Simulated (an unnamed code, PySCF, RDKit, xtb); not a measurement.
# C2H6AlLiO: a search for the lowest isomer, part 3 of 3

Task: start from the formula C2H6AlLiO, draw up candidate structures, narrow them down in stages, and characterise the one that lies lowest at 298.15 K.

xtb, the unnamed code and PySCF; isolated molecules. Earlier steps stand in the parts before.

### Step 12. c939a at CCSD(T)/def2-SVP

File input.yaml:

```yaml
crystal:
  periodic: [false, false, false]
  atoms:
    - symbol: C
      position_ang: [-0.298668, -1.414174, -1.065155]
    - symbol: C
      position_ang: [-0.415377, -2.557549, -0.047844]
    - symbol: Al
      position_ang: [-1.278791, 0.255344, -0.657853]
    - symbol: Li
      position_ang: [-3.098500, 0.621323, 2.067606]
    - symbol: O
      position_ang: [-2.207163, 0.448064, 0.733619]
    - symbol: H
      position_ang: [-1.156825, 1.444289, -1.722962]
    - symbol: H
      position_ang: [0.765325, -1.143473, -1.217671]
    - symbol: H
      position_ang: [-0.630520, -1.755844, -2.066035]
    - symbol: H
      position_ang: [0.157809, -3.455636, -0.341248]
    - symbol: H
      position_ang: [-0.051263, -2.252329, 0.947918]
    - symbol: H
      position_ang: [-1.463826, -2.873120, 0.088151]
basis:
  gaussian:
    orbitals: def2-SVP
correlation:
  method: ccsd_t
  frozen_orbitals: {Al: 5, H: 0, Li: 0, C: 1, O: 1}
```

On the command line:

```
$ dft run input.yaml --threads 2 --pin off --max-ram 4350MiB --events-out events.jsonl --progress --plain --runs-dir runs
```

The program printed, shortened:

```text
Warning: RAYON_NUM_THREADS=2 ignored (pool sized by the plan → 2); use --threads N
Functional definition: HF
  name "HF"
[...]
1023 factors; integrals over basis functions are off by at most 1.0e-3 eV
[...]
mean field -10975.61558293 eV, -403.3464331333 hartree, gradient 1.5e-6 eV, S^2 0.000000; 0 other end points of the search recorded, 0 dependent functions left out
8 core orbitals not correlated: weight in the atoms' cores, before any rotation towards them, 1.000 or more for the frozen orbitals, at most 0.000 for the correlated occupied ones
reference -10975.61558293 eV, -403.3464331333 hartree; 13, 13 occupied and 78, 78 virtual orbitals, 1023 factors
second order -15.14792564 eV of doubles, -0.00000000 eV of singles
cycle   1  -15.66307407 eV  change   -5.2e-1 eV  update   1.1e-1
[...]
cycle  10  -16.22215102 eV  change   -2.6e-6 eV  update   1.2e-5
perturbative correction -0.43583924 eV, -0.0160167965 hartree
Total energy: -10992.27357319 eV, -403.9586029841 hartree
```

Wall time 6.6 s (2 threads of Arm Neoverse V1, shared host).

### Step 13. Free energies and the winner

Energies in kcal/mol from c661a; G adds the thermal terms to the CCSD(T)/def2-SVP + MP2/def2-TZVPP - MP2/def2-SVP energy.

```tsv
label	SMILES	spin	B3LYP-D3(BJ)/def2-SVP	HF/def2-SVP	MP2/def2-SVP	CCSD(T)/def2-SVP + MP2/def2-TZVPP - MP2/def2-SVP	G	share at equilibrium	T1
c661a	[Li][O][Al]([CH3])[CH3]	singlet	0.0	0.0	0.0	0.0	0.0	100.0 %	0.014
c939a	[Li][O][AlH][CH2]C	singlet	11.3	10.5	11.0	13.2	13.2	< 0.1 %	0.014
c618c	[Li]1[CH2][CH][AlH2][OH]1 ‡	singlet	20.6	15.9	22.8	21.8	19.6	< 0.1 %	0.012
```

‡ marks the bonded skeleton alone, with all bonds drawn single: no Lewis structure was assigned that passes a check against the bond lengths.

Lowest found: c661a, `[Li][O][Al]([CH3])[CH3]`, a singlet of point group C2v. Bond lengths: C1–Al3 1.976 Å, C2–Al3 1.976 Å, Al3–O5 1.687 Å, Li4–O5 1.612 Å, C1–H6 1.106 Å, C1–H7 1.103 Å, C1–H8 1.106 Å, C2–H9 1.106 Å, C2–H10 1.106 Å, C2–H11 1.103 Å. Some angles: C1–Al3–C2 116.3°, C1–Al3–O5 121.8°, C2–Al3–O5 121.8°, Al3–O5–Li4 180.0°, Al3–C1–H6 111.1°, Al3–C1–H7 113.2°, Al3–C1–H8 111.0°, Al3–C2–H9 111.0°, Al3–C2–H10 111.2°, Al3–C2–H11 113.2°.

```xyz
11

C    -2.1193    0.0654    1.9408
C     0.8274    0.1046    0.3327
Al   -1.1437    0.0229    0.2232
Li   -2.7193   -0.1733   -2.6688
O    -1.9495   -0.0770   -1.2557
H    -1.8704    0.9745    2.5185
H    -3.2147    0.0365    1.8186
H    -1.8322   -0.7888    2.5814
H     1.1587    1.0386    0.8229
H     1.2274   -0.7203    0.9505
H     1.3194    0.0533   -0.6527
```

### Step 14. Density, orbitals and dipole (PBE0/def2-TZVPD)

File input.yaml:

```yaml
basis:
  gaussian:
    orbitals: def2-TZVPD
crystal:
  periodic: [false, false, false]
  atoms:
    - {symbol: C, position_ang: [-2.119289, 0.065373, 1.940790]}
    - {symbol: C, position_ang: [0.827361, 0.104599, 0.332672]}
    - {symbol: Al, position_ang: [-1.143690, 0.022945, 0.223179]}
    - {symbol: Li, position_ang: [-2.719305, -0.173284, -2.668823]}
    - {symbol: O, position_ang: [-1.949454, -0.077026, -1.255721]}
    - {symbol: H, position_ang: [-1.870413, 0.974520, 2.518452]}
    - {symbol: H, position_ang: [-3.214727, 0.036514, 1.818638]}
    - {symbol: H, position_ang: [-1.832158, -0.788792, 2.581407]}
    - {symbol: H, position_ang: [1.158726, 1.038624, 0.822861]}
    - {symbol: H, position_ang: [1.227439, -0.720270, 0.950460]}
    - {symbol: H, position_ang: [1.319370, 0.053321, -0.652743]}
magnetization:
  spin_polarized: false
hamiltonian:
  xc: pbe0
output: {forces: true, orbitals: {seedname: orbitals}}
```

On the command line:

```
$ dft run input.yaml --threads 2 --pin off --max-ram 4350MiB --events-out events.jsonl --progress --plain --runs-dir runs
```

The program printed, shortened:

```text
Warning: RAYON_NUM_THREADS=2 ignored (pool sized by the plan → 2); use --threads N
Functional definition: PBE0
  name "PBE0"
[...]
1297 factors; their error is unknown
[...]
mean field -11016.81001161 eV, -404.8603004645 hartree, gradient 6.7e-5 eV, S^2 0.000000; 0 other end points of the search recorded, 0 dependent functions left out
[...]
reference -11016.81005597 eV, -404.8603020950 hartree; 21, 21 occupied and 207, 207 virtual orbitals, 1297 factors
[...]
Atom 6 at    -3.214727     0.036514     1.818638 Å, force     0.306487     0.007978     0.028019 eV/Å
Atom 7 at    -1.832158    -0.788792     2.581407 Å, force    -0.082018     0.230266    -0.167179 eV/Å
Atom 8 at     1.158726     1.038624     0.822861 Å, force    -0.082023    -0.251609    -0.133026 eV/Å
Atom 9 at     1.227439    -0.720270     0.950460 Å, force    -0.101512     0.222614    -0.167679 eV/Å
Atom 10 at     1.319370     0.053321    -0.652743 Å, force    -0.142878     0.013727     0.272444 eV/Å
Dipole moment:    -0.624425    -0.078038    -1.146182 e Å
```

Wall time 8.4 s (2 threads of Arm Neoverse V1, shared host); peak memory 0.6 GiB.

### Step 15. Frequencies after a tight-binding relaxation (GFN2-xTB)

File start.xyz:

```xyz
11
c661a
C     -2.119289     0.065373     1.940790
C      0.827361     0.104599     0.332672
Al    -1.143690     0.022945     0.223179
Li    -2.719305    -0.173284    -2.668823
O     -1.949454    -0.077026    -1.255721
H     -1.870413     0.974520     2.518452
H     -3.214727     0.036514     1.818638
H     -1.832158    -0.788792     2.581407
H      1.158726     1.038624     0.822861
H      1.227439    -0.720270     0.950460
H      1.319370     0.053321    -0.652743
```

On the command line:

```
$ xtb start.xyz --gfn 2 --ohess tight
```

The program printed, shortened:

```text
[...]
         ::                     SUMMARY                     ::
         :::::::::::::::::::::::::::::::::::::::::::::::::::::
         :: total energy             -12.818595876917 Eh    ::
         :: gradient norm              0.000254122869 Eh/a0 ::
         :: HOMO-LUMO gap              2.802654550161 eV    ::
         ::.................................................::
         :: SCC energy               -12.964889436525 Eh    ::
         :: -> isotropic ES            0.108846762067 Eh    ::
         :: -> anisotropic ES          0.012617027046 Eh    ::
         :: -> anisotropic XC         -0.000300497297 Eh    ::
         :: -> dispersion             -0.004655249368 Eh    ::
         :: repulsion energy           0.146293559608 Eh    ::
         :: add. restraining           0.000000000000 Eh    ::
         :: total charge               0.000000000000 e     ::
         :::::::::::::::::::::::::::::::::::::::::::::::::::::
[...]
          | TOTAL ENERGY              -12.818595876916 Eh   |
          | TOTAL ENTHALPY            -12.737486158752 Eh   |
          | TOTAL FREE ENERGY         -12.776595653966 Eh   |
          | GRADIENT NORM               0.000254101369 Eh/α |
[...]
```

### Step 16. Electronic excitations (TD-B3LYP/def2-SVPD)

An in-house driver calls PySCF's response routines at TD-B3LYP/def2-SVPD; it has no typed input.

The program printed:

```text
coarse grid: 9680 points
cycle   1  E = -404.5637529496  dE =  8.658e-02  |g| = 1.196e+00  |ddm| = 4.048e+00
cycle   2  E = -400.9186138833  dE =  3.645e+00  |g| = 3.127e+00  |ddm| = 1.316e+01
cycle   3  E = -404.7956279388  dE = -3.877e+00  |g| = 5.677e-01  |ddm| = 1.314e+01
cycle   4  E = -404.8635266201  dE = -6.790e-02  |g| = 2.752e-01  |ddm| = 8.064e-01
cycle   5  E = -404.8837550259  dE = -2.023e-02  |g| = 3.791e-02  |ddm| = 3.728e-01
cycle   6  E = -404.8841506206  dE = -3.956e-04  |g| = 1.377e-02  |ddm| = 9.272e-02
cycle   7  E = -404.8842009861  dE = -5.037e-05  |g| = 2.030e-03  |ddm| = 2.803e-02
cycle   8  E = -404.8842018042  dE = -8.180e-07  |g| = 6.598e-04  |ddm| = 2.552e-03
final grid: 88600 points
cycle   9  E = -404.9551888325  dE = -8.503e-05  |g| = 1.175e-02  |ddm| = 7.956e-02
cycle  10  E = -404.9550908676  dE =  9.796e-05  |g| = 2.491e-02  |ddm| = 2.402e-02
cycle  11  E = -404.9552162925  dE = -1.254e-04  |g| = 1.886e-03  |ddm| = 1.661e-02
cycle  12  E = -404.9552170000  dE = -7.074e-07  |g| = 6.193e-04  |ddm| = 2.344e-03
cycle  13  E = -404.9552171020  dE = -1.021e-07  |g| = 6.488e-05  |ddm| = 7.420e-04
cycle  14  E = -404.9552171031  dE = -1.039e-09  |g| = 2.015e-05  |ddm| = 1.202e-04
cycle  15  E = -404.9552171032  dE = -1.188e-10  |g| = 3.837e-06  |ddm| = 4.661e-05
converged SCF energy = -404.9552171032

Static polarisability (au): isotropic 65.963, principal 55.269 70.966 71.653

Singlet excitations
state   eV       nm        f      main configurations
  1   3.8475    322.2   0.02128   H->L 0.96
  2   4.4617    277.9   0.02358   H-1->L 0.99
  3   5.0072    247.6   0.00076   H-2->L 0.95
  4   5.3717    230.8   0.08370   H->L+1 0.98
  5   5.4065    229.3   0.01049   H-3->L 0.96
  6   5.4208    228.7   0.00000   H->L+3 0.82, H->L+4 0.15
  7   5.5578    223.1   0.03145   H->L+2 0.91
  8   5.6477    219.5   0.00000   H->L+4 0.84, H->L+3 0.14

Triplet excitations (Tamm-Dancoff, eV): 3.8288 4.4311 4.9789
```

The roots found:

```tsv
excited state	energy (eV)	strength
1	3.848	0.0213
2	4.462	0.0236
3	5.007	0.0008
4	5.372	0.0837
5	5.407	0.0105
6	5.421	0.0000
7	5.558	0.0314
8	5.648	0.0000
```

### Step 17. NMR shieldings (GIAO PBE0/pcSseg-1)

An in-house driver calls PySCF's response routines at GIAO PBE0/pcSseg-1; it has no typed input.

The program printed:

```text
coarse grid: 9680 points
cycle   1  E = -404.4360947718  dE =  7.320e-02  |g| = 1.174e+00  |ddm| = 2.765e+00
cycle   2  E = -401.4227831585  dE =  3.013e+00  |g| = 2.908e+00  |ddm| = 3.115e+00
cycle   3  E = -404.6424156867  dE = -3.220e+00  |g| = 5.714e-01  |ddm| = 2.945e+00
cycle   4  E = -404.7063716165  dE = -6.396e-02  |g| = 2.550e-01  |ddm| = 4.916e-01
cycle   5  E = -404.7234222283  dE = -1.705e-02  |g| = 3.385e-02  |ddm| = 2.306e-01
cycle   6  E = -404.7236656556  dE = -2.434e-04  |g| = 1.099e-02  |ddm| = 5.121e-02
cycle   7  E = -404.7236935411  dE = -2.789e-05  |g| = 1.728e-03  |ddm| = 1.322e-02
cycle   8  E = -404.7236940953  dE = -5.542e-07  |g| = 6.264e-04  |ddm| = 1.458e-03
final grid: 88600 points
cycle   9  E = -404.7606351381  dE = -5.379e-05  |g| = 1.657e-02  |ddm| = 2.381e-02
cycle  10  E = -404.7604831563  dE =  1.520e-04  |g| = 3.277e-02  |ddm| = 2.839e-02
cycle  11  E = -404.7606874591  dE = -2.043e-04  |g| = 2.100e-03  |ddm| = 1.937e-02
cycle  12  E = -404.7606884186  dE = -9.595e-07  |g| = 4.740e-04  |ddm| = 1.775e-03
cycle  13  E = -404.7606884763  dE = -5.766e-08  |g| = 6.862e-05  |ddm| = 3.947e-04
cycle  14  E = -404.7606884774  dE = -1.081e-09  |g| = 1.829e-05  |ddm| = 8.667e-05
cycle  15  E = -404.7606884774  dE = -7.913e-11  |g| = 3.007e-06  |ddm| = 2.319e-05
converged SCF energy = -404.7606884774

GIAO shielding tensors (ppm)
atom      isotropic    diamagn.    paramagn.     s11        s22        s33       span
  0 C      194.048     251.636     -57.588    186.146    191.240    204.759     18.613
  1 C      194.051     252.566     -58.516    186.148    191.249    204.755     18.607
  2 Al     360.097     796.144    -436.047    349.822    355.213    375.255     25.433
  3 Li      88.093      99.710     -11.616     77.815     79.416    107.049     29.235
  4 O      175.836     391.818    -215.982     48.767    201.944    276.796    228.029
  5 H       31.941      29.847       2.094     28.131     29.307     38.385     10.254
  6 H       32.092      28.552       3.541     27.635     29.177     39.465     11.830
  7 H       31.937      29.905       2.031     28.155     29.273     38.381     10.226
  8 H       31.937      30.945       0.991     28.159     29.270     38.380     10.221
  9 H       31.941      31.048       0.894     28.127     29.310     38.386     10.260
 10 H       32.092      31.271       0.821     27.634     29.177     39.465     11.830
```

Isotropic shieldings, averaged over atoms that the bond graph makes equivalent (absolute, not shifts):

```tsv
atoms	shielding (ppm)
C1, C2	194.0
Al3	360.1
Li4	88.1
O5	175.8
H6, H7, H8, H9, H10, H11	31.99
```

### Step 18. The cation at the same geometry (PBE0/def2-TZVPD)

input.yaml, as its differences from that of step 14:

```diff
@@ -1,4 +1 @@
-basis:
-  gaussian:
-    orbitals: def2-TZVPD
 crystal:
@@ -17,6 +14,6 @@
     - {symbol: H, position_ang: [1.319370, 0.053321, -0.652743]}
-magnetization:
-  spin_polarized: false
-hamiltonian:
-  xc: pbe0
-output: {forces: true, orbitals: {seedname: orbitals}}
+basis:
+  gaussian: {orbitals: def2-TZVPD}
+total_charge: 1
+magnetization: {spin_polarized: true, initial_magnetization: 1}
+hamiltonian: {xc: pbe0}
```

On the command line:

```
$ dft run input.yaml --threads 2 --pin off --max-ram 4350MiB --events-out events.jsonl --progress --plain --runs-dir runs
```

The program printed, shortened:

```text
Warning: RAYON_NUM_THREADS=2 ignored (pool sized by the plan → 2); use --threads N
[... 2 set-up lines as earlier in the session ...]
[...]
1297 factors; their error is unknown
[...]
mean field -11008.82872487 eV, -404.5669935869 hartree, gradient 4.6e-5 eV, S^2 0.763598; 2 other end points of the search recorded, 0 dependent functions left out
reference -11008.82876634 eV, -404.5669951107 hartree; 21, 20 occupied and 207, 208 virtual orbitals, 1297 factors
Total energy: -11008.82876634 eV, -404.5669951107 hartree
```

Wall time 14 s (2 threads of Arm Neoverse V1, shared host); peak memory 0.71 GiB.

Difference from the parent: 7.98 eV.

### Step 19. The anion at the same geometry (PBE0/def2-TZVPD)

input.yaml, as its differences from that of step 18:

```diff
@@ -15,5 +15,11 @@
 basis:
-  gaussian: {orbitals: def2-TZVPD}
-total_charge: 1
-magnetization: {spin_polarized: true, initial_magnetization: 1}
-hamiltonian: {xc: pbe0}
+  gaussian:
+    orbitals: def2-TZVPD
+magnetization:
+  spin_polarized: true
+  initial_magnetization: 1
+total_charge: -1
+scf:
+  lower_state_search: off
+hamiltonian:
+  xc: pbe0
```

On the command line:

```
$ dft run input.yaml --threads 2 --pin off --max-ram 4350MiB --events-out events.jsonl --progress --plain --runs-dir runs
```

The program printed, shortened:

```text
Warning: RAYON_NUM_THREADS=2 ignored (pool sized by the plan → 2); use --threads N
[... 2 set-up lines as earlier in the session ...]
[...]
1297 factors; their error is unknown
[...]
mean field -11017.19483893 eV, -404.8744426079 hartree, gradient 7.3e-6 eV, S^2 0.750126; 0 other end points of the search recorded, 0 dependent functions left out
reference -11017.19489395 eV, -404.8744446297 hartree; 22, 21 occupied and 206, 207 virtual orbitals, 1297 factors
Total energy: -11017.19489395 eV, -404.8744446297 hartree
Checks for a lower state left out: stability, starts, cluster_reference, orbital_swaps, neighbouring_geometries, increment
```

It took 8.4 s on 2 threads of Arm Neoverse V1, shared host; peak memory 0.65 GiB.

Parent less the species with the added electron: 0.38 eV.

### Step 20. The triplet at the same geometry (PBE0/def2-TZVPD)

input.yaml, as its differences from that of step 19:

```diff
@@ -19,6 +19,3 @@
   spin_polarized: true
-  initial_magnetization: 1
-total_charge: -1
-scf:
-  lower_state_search: off
+  initial_magnetization: 2
 hamiltonian:
```

On the command line:

```
$ dft run input.yaml --threads 2 --pin off --max-ram 4350MiB --events-out events.jsonl --progress --plain --runs-dir runs
```

The program printed, shortened:

```text
Warning: RAYON_NUM_THREADS=2 ignored (pool sized by the plan → 2); use --threads N
[... 2 set-up lines as earlier in the session ...]
[...]
1297 factors; their error is unknown
[...]
mean field -11012.68458177 eV, -404.7086937144 hartree, gradient 2.6e-5 eV, S^2 2.008557; 8 other end points of the search recorded, 0 dependent functions left out
reference -11012.68464270 eV, -404.7086959534 hartree; 22, 20 occupied and 206, 208 virtual orbitals, 1297 factors
Total energy: -11012.68464270 eV, -404.7086959534 hartree
```

Wall time 34 s (2 threads of Arm Neoverse V1, shared host); peak memory 0.98 GiB.

It lies 4.13 eV above the singlet.

### Step 21. What came out

The summary covers parts 1 to 3.

| quantity | value |
| --- | --- |
| lowest structure found | [Li][O][Al]([CH3])[CH3], singlet, C2v |
| next finalist | [Li][O][AlH][CH2]C, singlet, 13.2 kcal/mol higher in G |
| share at equilibrium, among the finalists | 100.0 % |
| funnel | 61 starts, 52 minima at GFN2-xTB, 15 screening runs, 3 rescued, 3 relaxed, 3 ranked |
| harmonic wavenumbers, lowest and highest (B3LYP-D3(BJ)/def2-SVP) | 5i and 3104 cm⁻¹ |
| rotational constants, same geometry | 0.1749, 0.1062, 0.06775 cm⁻¹ |
| dipole moment (PBE0/def2-TZVPD) | 6.28 D |
| HOMO energy (PBE0/def2-TZVPD) | -6.13 eV |
| LUMO energy (PBE0/def2-TZVPD) | -1.04 eV |
| HOMO–LUMO gap (PBE0/def2-TZVPD) | 5.09 eV |
| lowest excitation (TD-B3LYP/def2-SVPD) | 3.85 eV (f = 0.021) |
| strongest of the states computed, same level | 5.37 eV (f = 0.084) |
| lowest triplet excitation, same level, Tamm-Dancoff | 3.83 eV |
| vertical ionisation energy | 7.98 eV |
| vertical electron affinity | 0.38 eV |
| vertical triplet less singlet | +4.13 eV |

**Reading.** The search ends on `[Li][O][Al]([CH3])[CH3]`. The margin of 13.2 kcal/mol over the next finalist is beyond the usual error of the last level; it says nothing of structures that weren't ranked. B3LYP-D3(BJ)/def2-SVP, HF/def2-SVP and MP2/def2-SVP already put its bonding pattern lowest among the structures in one piece. The search is not exhaustive (a finite list of starts, one conformer a finalist), so a lower isomer can't be ruled out. Patterns outside the rules of the enumeration were met only by chance. Bonds to the alkali or alkaline-earth atom are largely ionic, and its place along soft bends is ill-defined. The lowest isomer need not be the one that is made and kept in a bottle, which depends on barriers.
